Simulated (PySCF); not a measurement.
# C5H6ClNS: a tour of settings

Aim: see how C5H6ClNS (`CCc1nc(Cl)cs1`) answers to the choice of functional, basis, grid and SCF options.

Computed with PySCF 2.14.0, with density-fitted response routines of our own, on a single molecule in the gas phase. Atoms count from 0, in the outputs and in this text.

### 1 The molecule as given

14 atoms, charge 0, multiplicity 1; geometry from: GFN2-xTB.

Bonds of the start (Å): C0–C1 1.53, C1–C2 1.48, C2–N3 1.28, N3–C4 1.35, C4–Cl5 1.71, C4–C6 1.36, C6–S7 1.72, S7–C2 1.75, C0–H8 1.09, C0–H9 1.09, C0–H10 1.09, C1–H11 1.09, C1–H12 1.09, C6–H13 1.07.

### 2 NMR shieldings: PBE0/pcSseg-1

Job settings and geometry (Å):

```
{"job": {"kind": "nmr", "xc": "PBE0", "basis": "pcSseg-1"}, "charge": 0, "multiplicity": 1}
C     -2.095418     0.118275    -0.618848
C     -1.295970     0.138646     0.686823
C      0.151652    -0.035390     0.414606
N      0.993339     0.923390     0.269865
C      2.233734     0.468936    -0.018671
Cl     3.504297     1.583879    -0.247429
C      2.368499    -0.882979    -0.103087
S      0.850715    -1.629362     0.195087
H     -1.775609     0.929718    -1.267206
H     -1.947291    -0.824951    -1.139673
H     -3.154481     0.236112    -0.406739
H     -1.437286     1.096237     1.189293
H     -1.642426    -0.665500     1.338243
H      3.245568    -1.457486    -0.314428
```

Level: GIAO PBE0/pcSseg-1 NMR shielding, non-relativistic, gas phase.

Launch:

```console
OMP_NUM_THREADS=1 python probes_run.py task.json out
```

This one command runs all jobs of the session in turn.

The program printed:

```text
coarse grid: 13464 points
cycle   1  E = -1106.5399327879  dE =  1.420e+00  |g| = 4.192e-01  |ddm| = 3.717e+00
cycle   2  E = -1106.5137680398  dE =  2.616e-02  |g| = 5.592e-01  |ddm| = 8.599e-01
cycle   3  E = -1106.5816511486  dE = -6.788e-02  |g| = 8.725e-02  |ddm| = 5.145e-01
cycle   4  E = -1106.5828435499  dE = -1.192e-03  |g| = 4.745e-02  |ddm| = 1.084e-01
cycle   5  E = -1106.5833492275  dE = -5.057e-04  |g| = 1.191e-02  |ddm| = 5.300e-02
cycle   6  E = -1106.5833813449  dE = -3.212e-05  |g| = 3.790e-03  |ddm| = 1.425e-02
cycle   7  E = -1106.5833847110  dE = -3.366e-06  |g| = 1.358e-03  |ddm| = 4.898e-03
final grid: 122760 points
cycle   8  E = -1106.6315456283  dE = -2.493e-05  |g| = 1.090e-02  |ddm| = 3.039e-02
cycle   9  E = -1106.6314893544  dE =  5.627e-05  |g| = 1.786e-02  |ddm| = 3.014e-02
cycle  10  E = -1106.6315738809  dE = -8.453e-05  |g| = 2.890e-03  |ddm| = 2.177e-02
cycle  11  E = -1106.6315759341  dE = -2.053e-06  |g| = 4.636e-04  |ddm| = 2.937e-03
cycle  12  E = -1106.6315759788  dE = -4.475e-08  |g| = 1.333e-04  |ddm| = 5.103e-04
cycle  13  E = -1106.6315759827  dE = -3.934e-09  |g| = 3.777e-05  |ddm| = 1.365e-04
cycle  14  E = -1106.6315759830  dE = -2.790e-10  |g| = 1.455e-05  |ddm| = 4.560e-05
converged SCF energy = -1106.6315759830

GIAO shielding tensors (ppm)
atom      isotropic    diamagn.    paramagn.     s11        s22        s33       span
  0 C      165.697     246.462     -80.764    151.929    159.338    185.825     33.895
  1 C      154.740     245.445     -90.705    138.827    150.174    175.220     36.392
  2 C        9.260     260.717    -251.457    -45.876    -23.807     97.464    143.339
  3 N      -82.115     329.411    -411.526   -331.813    -96.087    181.554    513.367
  4 C       38.767     252.023    -213.256    -26.159     70.200     72.260     98.419
  5 Cl     735.037    1144.791    -409.755    500.161    681.680   1023.269    523.107
  6 C       64.828     262.272    -197.444    -13.423     75.934    131.974    145.397
  7 S      223.838    1057.220    -833.383     13.963    311.052    346.498    332.536
  8 H       30.281      29.474       0.808     25.855     29.381     35.608      9.753
  9 H       30.602      29.584       1.018     26.014     30.445     35.347      9.333
 10 H       30.324      27.653       2.672     26.204     26.714     38.055     11.851
 11 H       28.575      29.447      -0.872     24.057     27.643     34.026      9.968
 12 H       28.896      29.766      -0.870     24.378     28.590     33.721      9.342
 13 H       24.943      31.551      -6.608     21.296     26.538     26.996      5.700
```

It took 19 s on 1 thread of Arm Neoverse V2, shared host; peak memory 0.81 GiB.

Shifts follow as δ = σ(reference) − σ, with reference shieldings (ppm) from runs at the same level and on the same kind of geometry: 1H TMS 31.72, 13C TMS 186.9, 15N NH3 267.7, 33S CS2 504, 35Cl HCl 950. The references are single molecules in the gas phase, so shifts against H2O, NH3, PH3, H3PO4 or CFCl3 are not on the usual liquid scales and can be off by tens of ppm. Atoms listed in one row are averaged.

| atoms | environment | σ (ppm) | δ (ppm) | δ scaled to CDCl3 |
| --- | --- | --- | --- | --- |
| C2 | substituted aromatic carbon next to a ring nitrogen | 9.3 | 177.7 | 167.1 |
| C4 | aromatic carbon bearing chlorine | 38.8 | 148.2 | 142.7 |
| C6 | aromatic CH next to the ring sulfur | 64.8 | 122.1 | 112.8 |
| C1 | sp3 CH2 on an aromatic ring | 154.7 | 32.2 | 29.5 |
| C0 | methyl carbon | 165.7 | 21.2 | 18.8 |
| H13 | hydrogen on an aromatic CH next to the ring sulfur | 24.94 | 6.77 | 6.49 |
| H11, H12 | hydrogen on an sp3 CH2 on an aromatic ring | 28.74 | 2.98 | 2.92 |
| H8, H9, H10 | hydrogen on a methyl carbon | 30.40 | 1.31 | 1.34 |
| N3 | pyridine-type nitrogen of an azole | -82.1 | 349.8 | – |
| Cl5 | chlorine bonded to C | 735 | 215 | – |
| S7 | aromatic ring sulfur | 224 | 280 | – |

The scaled column applies a straight-line fit of computed shieldings to shifts measured in CDCl3, with any fitted terms for Cl, Br or S neighbours (root-mean-square error 0.16 ppm for H, 1.9 ppm for C).

Charges from the same density, by scheme (e):

| atoms | Mulliken | IAO | Hirshfeld | ESP fit |
| --- | --- | --- | --- | --- |
| C0 | -0.28 | -0.41 | -0.11 | -0.07 |
| C1 | -0.15 | -0.27 | -0.07 | 0.03 |
| C2 | -0.12 | 0.03 | 0.06 | 0.19 |
| N3 | -0.36 | -0.29 | -0.18 | -0.40 |
| C4 | 0.19 | 0.06 | 0.03 | 0.21 |
| Cl5 | -0.08 | 0.00 | -0.03 | -0.07 |
| C6 | -0.26 | -0.36 | -0.11 | -0.31 |
| S7 | 0.27 | 0.30 | 0.11 | 0.03 |

Mayer bond orders: C0–C1 1.04, C1–C2 1.02, C2–N3 1.66, N3–C4 1.28, C4–Cl5 1.05, C4–C6 1.47, C6–S7 1.17, S7–C2 1.12.

Ring of atoms C2, N3, C4, C6, S7: NICS(0) -11.7, NICS(1) -10.8, NICS(1)zz -23.9 ppm (means of both faces).

### 3 Ultraviolet spectrum: PBE0/def2-SVPD

The job, as its differences from that of step 2:

```diff
@@ -1,2 +1,2 @@
-{"job": {"kind": "nmr", "xc": "PBE0", "basis": "pcSseg-1"}, "charge": 0, "multiplicity": 1}
+{"job": {"kind": "uv", "xc": "PBE0", "basis": "def2-SVPD", "nstates": 6, "ntriplets": 2}, "charge": 0, "multiplicity": 1}
 C     -2.095418     0.118275    -0.618848
```

Level: TDDFT PBE0/def2-SVPD, vertical, gas phase, core orbitals frozen in the response.

The program printed:

```text
coarse grid: 13464 points
cycle   1  E = -1106.1229923469  dE =  1.348e+00  |g| = 4.001e-01  |ddm| = 7.154e+00
cycle   2  E = -1106.0963103558  dE =  2.668e-02  |g| = 5.436e-01  |ddm| = 2.692e+00
cycle   3  E = -1106.1625731544  dE = -6.626e-02  |g| = 8.802e-02  |ddm| = 1.728e+00
cycle   4  E = -1106.1638980177  dE = -1.325e-03  |g| = 4.520e-02  |ddm| = 2.783e-01
cycle   5  E = -1106.1643718162  dE = -4.738e-04  |g| = 1.255e-02  |ddm| = 1.357e-01
cycle   6  E = -1106.1644097225  dE = -3.791e-05  |g| = 3.584e-03  |ddm| = 3.679e-02
cycle   7  E = -1106.1644128643  dE = -3.142e-06  |g| = 1.252e-03  |ddm| = 8.174e-03
final grid: 122760 points
cycle   8  E = -1106.2789849822  dE = -1.922e-05  |g| = 1.067e-02  |ddm| = 1.197e-01
cycle   9  E = -1106.2789227631  dE =  6.222e-05  |g| = 1.813e-02  |ddm| = 6.372e-02
cycle  10  E = -1106.2790144286  dE = -9.167e-05  |g| = 2.843e-03  |ddm| = 4.911e-02
cycle  11  E = -1106.2790164885  dE = -2.060e-06  |g| = 3.177e-04  |ddm| = 6.654e-03
cycle  12  E = -1106.2790165120  dE = -2.346e-08  |g| = 1.236e-04  |ddm| = 9.783e-04
cycle  13  E = -1106.2790165155  dE = -3.543e-09  |g| = 3.431e-05  |ddm| = 2.673e-04
cycle  14  E = -1106.2790165158  dE = -2.572e-10  |g| = 1.301e-05  |ddm| = 1.044e-04
converged SCF energy = -1106.2790165158

Static polarisability (au): isotropic 96.970, principal 68.179 98.695 124.036

Singlet excitations
state   eV       nm        f      main configurations
  1   5.1792    239.4   0.08000   H->L 0.92
  2   5.4348    228.1   0.00385   H->L+1 0.94
  3   5.5508    223.4   0.00027   H-1->L 0.99
  4   6.3524    195.2   0.02014   H-2->L 0.68, H->L+3 0.19
  5   6.4642    191.8   0.00841   H->L+2 0.75, H->L+3 0.11
  6   6.7225    184.4   0.01011   H->L+4 0.81

Triplet excitations (Tamm-Dancoff, eV): 3.5498 5.0564
```

Wall time 29 s (1 thread of Arm Neoverse V2, shared host); peak memory 0.9 GiB.

Frontier orbitals and where they lie:

| orbital | eV | atoms |
| --- | --- | --- |
| HOMO−3 | -9.14 | Cl5 79 %, C4 9 % |
| HOMO−2 | -8.50 | S7 33 %, N3 28 %, C6 15 % |
| HOMO−1 | -8.30 | N3 58 %, S7 17 %, C2 8 % |
| HOMO | -6.97 | C6 22 %, C4 19 %, Cl5 19 % |
| LUMO | -1.06 | S7 23 %, C2 23 %, C6 18 % |
| LUMO+1 | -0.14 | S7 55 %, C6 10 %, C2 8 % |
| LUMO+2 | 0.54 | S7 38 %, C0 10 %, C1 7 % |

With each of the 6 states as a Gaussian band of 0.4 eV half-width at 1/e, the curve within the window shown has maxima at 239 nm (ε 3,300), 193 nm (ε 1,400) L/(mol cm). Beyond the last state computed it falls off for lack of states. The curve at chosen wavelengths:

nm, ε (L/mol/cm) and a bar:
```
      177        331 
      181        639 ###
      185        990 #######
      188       1214 #########
      192       1363 ##########
      196       1290 ##########
      200       1041 #######
      203        812 #####
      207        556 ##
      211        449 #
      215        549 ##
      218        775 ####
      222       1262 #########
      226       1896 ################
      230       2548 ######################
      233       2958 ##########################
      237       3292 ##############################
      241       3326 ##############################
      245       3076 ###########################
      248       2751 ########################
      252       2221 ###################
      256       1675 #############
      260       1188 #########
      263        885 ######
      267        571 ##
      271        352
```

Further results of this job:

| property | computed |
| --- | --- |
| dipole moment (D) | 2.60 |
| polarisability (Å³) | 14.37 |
| HOMO–LUMO gap (eV) | 5.92 |
| −ε(HOMO) (eV) | 6.97 |

### 4 TDDFT and polarisability: WP04/MINI

The job, as its differences from that of step 3:

```diff
@@ -1,2 +1,2 @@
-{"job": {"kind": "uv", "xc": "PBE0", "basis": "def2-SVPD", "nstates": 6, "ntriplets": 2}, "charge": 0, "multiplicity": 1}
+{"job": {"kind": "uv", "xc": "WP04", "basis": "MINI", "nstates": 25, "ntriplets": 5, "tda": false}, "charge": 0, "multiplicity": 1}
 C     -2.095418     0.118275    -0.618848
```

With the program's defaults for keys left out, this is: TDDFT WP04/MINI, vertical, gas phase, core orbitals frozen in the response.

The program printed:

```text
coarse grid: 13464 points
cycle   1  E = -1114.7241546954  dE =  1.161e+00  |g| = 4.315e-01  |ddm| = 6.225e+00
cycle   2  E = -1114.5862111335  dE =  1.379e-01  |g| = 8.196e-01  |ddm| = 2.135e+00
cycle   3  E = -1114.7841715908  dE = -1.980e-01  |g| = 1.353e-01  |ddm| = 1.458e+00
cycle   4  E = -1114.7900307281  dE = -5.859e-03  |g| = 4.180e-02  |ddm| = 3.036e-01
cycle   5  E = -1114.7905763305  dE = -5.456e-04  |g| = 1.523e-02  |ddm| = 9.419e-02
cycle   6  E = -1114.7906534590  dE = -7.713e-05  |g| = 4.598e-03  |ddm| = 3.423e-02
cycle   7  E = -1114.7906613789  dE = -7.920e-06  |g| = 6.506e-04  |ddm| = 9.842e-03
final grid: 122760 points
cycle   8  E = -1114.8330739761  dE = -6.795e-06  |g| = 3.531e-03  |ddm| = 1.807e-02
cycle   9  E = -1114.8330715471  dE =  2.429e-06  |g| = 4.350e-03  |ddm| = 1.571e-02
cycle  10  E = -1114.8330780824  dE = -6.535e-06  |g| = 1.424e-03  |ddm| = 1.043e-02
cycle  11  E = -1114.8330788804  dE = -7.980e-07  |g| = 1.076e-04  |ddm| = 2.959e-03
cycle  12  E = -1114.8330788835  dE = -3.061e-09  |g| = 5.276e-05  |ddm| = 2.446e-04
cycle  13  E = -1114.8330788842  dE = -7.669e-10  |g| = 1.960e-05  |ddm| = 1.119e-04
converged SCF energy = -1114.8330788842

Static polarisability (au): isotropic 56.221, principal 23.302 59.911 85.449

Singlet excitations
state   eV       nm        f      main configurations
  1   4.8204    257.2   0.00011   H-1->L 1.00
  2   5.0622    244.9   0.05582   H->L 0.90
  3   5.6736    218.5   0.00025   H-2->L 0.99
  4   6.1622    201.2   0.00017   H->L+1 0.99
  5   6.3700    194.6   0.09704   H-3->L 0.84
  6   6.7381    184.0   0.01276   H-4->L 0.49, H-1->L+1 0.39, H->L+2 0.09
  7   6.8803    180.2   0.04967   H-4->L 0.44, H-1->L+1 0.31, H->L+2 0.20
  8   7.0805    175.1   0.00843   H-1->L+2 0.98
  9   7.2645    170.7   0.10875   H->L+2 0.46, H-2->L+1 0.24, H-1->L+1 0.18
 10   7.4269    166.9   0.00033   H-3->L+1 0.99
 11   7.6326    162.4   0.00427   H-5->L 0.94
 12   7.6875    161.3   0.06519   H->L+3 0.43, H-2->L+1 0.38
 13   7.6922    161.2   0.05500   H->L+3 0.51, H-2->L+1 0.28
 14   7.7631    159.7   0.00765   H-2->L+2 0.93
 15   8.0131    154.7   0.00157   H-6->L 0.94
 16   8.1677    151.8   0.00372   H-3->L+2 0.47, H-1->L+3 0.22, H-7->L 0.20
 17   8.1999    151.2   0.01059   H-7->L 0.71, H-3->L+2 0.11
 18   8.3142    149.1   0.00011   H-4->L+1 0.92
 19   8.7438    141.8   0.09244   H-8->L 0.71, H-1->L+3 0.21
 20   8.8237    140.5   0.02848   H-4->L+2 0.88
 21   8.9203    139.0   0.00102   H->L+4 0.94
 22   9.0160    137.5   0.00075   H-3->L+3 0.94
 23   9.1265    135.9   0.00548   H-2->L+3 0.95
 24   9.1443    135.6   0.00959   H-9->L 0.83
 25   9.3599    132.5   0.04002   H-10->L 0.41, H-1->L+3 0.16, H-1->L+4 0.12

Triplet excitations (Tamm-Dancoff, eV): 3.4332 4.4047 4.8005 5.6164 5.6239
```

Run time: 5.8 s. Hardware: 1 thread of Arm Neoverse V2, shared host; peak memory 0.42 GiB.

This run: HOMO -10.51 eV, LUMO -5.58 eV; lowest singlet 4.82 eV.

### 5 Shielding tensors: OPBE/STO-3G

The job, as its differences from that of step 4:

```diff
@@ -1,2 +1,2 @@
-{"job": {"kind": "uv", "xc": "WP04", "basis": "MINI", "nstates": 25, "ntriplets": 5, "tda": false}, "charge": 0, "multiplicity": 1}
+{"job": {"kind": "nmr", "xc": "OPBE", "basis": "STO-3G", "pop": false}, "charge": 0, "multiplicity": 1}
 C     -2.095418     0.118275    -0.618848
```

Level: GIAO OPBE/STO-3G NMR shielding, non-relativistic, gas phase.

The program printed:

```text
coarse grid: 13464 points
cycle   1  E = -1094.8830987271  dE =  8.461e-01  |g| = 4.342e-01  |ddm| = 5.382e+00
cycle   2  E = -1094.6997345902  dE =  1.834e-01  |g| = 9.215e-01  |ddm| = 1.840e+00
cycle   3  E = -1094.9393140291  dE = -2.396e-01  |g| = 1.484e-01  |ddm| = 1.290e+00
cycle   4  E = -1094.9459226392  dE = -6.609e-03  |g| = 4.966e-02  |ddm| = 2.824e-01
cycle   5  E = -1094.9467309518  dE = -8.083e-04  |g| = 1.457e-02  |ddm| = 8.933e-02
cycle   6  E = -1094.9467916387  dE = -6.069e-05  |g| = 5.988e-03  |ddm| = 2.815e-02
cycle   7  E = -1094.9468028378  dE = -1.120e-05  |g| = 1.807e-03  |ddm| = 1.134e-02
cycle   8  E = -1094.9468040039  dE = -1.166e-06  |g| = 2.261e-04  |ddm| = 3.087e-03
final grid: 122760 points
cycle   9  E = -1094.8821279059  dE = -2.732e-05  |g| = 7.250e-03  |ddm| = 2.954e-02
cycle  10  E = -1094.8820442132  dE =  8.369e-05  |g| = 1.677e-02  |ddm| = 3.929e-02
cycle  11  E = -1094.8821464795  dE = -1.023e-04  |g| = 1.801e-03  |ddm| = 2.796e-02
cycle  12  E = -1094.8821474768  dE = -9.972e-07  |g| = 3.886e-04  |ddm| = 2.742e-03
cycle  13  E = -1094.8821475245  dE = -4.778e-08  |g| = 1.311e-04  |ddm| = 7.728e-04
cycle  14  E = -1094.8821475292  dE = -4.680e-09  |g| = 6.952e-05  |ddm| = 2.868e-04
cycle  15  E = -1094.8821475309  dE = -1.698e-09  |g| = 7.628e-06  |ddm| = 1.103e-04
cycle  16  E = -1094.8821475309  dE = -1.774e-11  |g| = 3.305e-06  |ddm| = 1.773e-05
converged SCF energy = -1094.8821475309

GIAO shielding tensors (ppm)
atom      isotropic    diamagn.    paramagn.     s11        s22        s33       span
  0 C      211.016     243.949     -32.933    201.649    205.439    225.961     24.312
  1 C      203.066     244.649     -41.582    190.002    205.407    213.790     23.789
  2 C      108.616     258.775    -150.160     63.589    102.975    159.283     95.694
  3 N       67.968     317.165    -249.197   -168.011     94.121    277.795    445.805
  4 C      124.472     260.797    -136.325     99.480    132.739    141.197     41.716
  5 Cl     944.166    1125.929    -181.763    817.251    977.482   1037.765    220.514
  6 C      126.083     260.060    -133.977     63.915    127.473    186.862    122.947
  7 S      441.960    1045.167    -603.206    287.172    470.507    568.202    281.030
  8 H       31.789      30.734       1.055     26.038     30.266     39.063     13.024
  9 H       32.058      30.960       1.098     26.492     31.181     38.503     12.011
 10 H       31.620      28.755       2.866     26.775     27.663     40.424     13.649
 11 H       30.189      30.539      -0.350     24.587     28.209     37.771     13.185
 12 H       30.730      30.866      -0.136     25.681     28.873     37.637     11.956
 13 H       26.548      30.625      -4.077     22.758     27.576     29.310      6.552
```

Wall time 7.5 s (1 thread of Arm Neoverse V2, shared host); peak memory 0.42 GiB.

This run: δ C2 123.2, C4 107.3, C6 105.7, C1 28.7, H13 6.35, H11 2.44 ppm (means over like atoms).

(Part 1 of 2 ends here.)
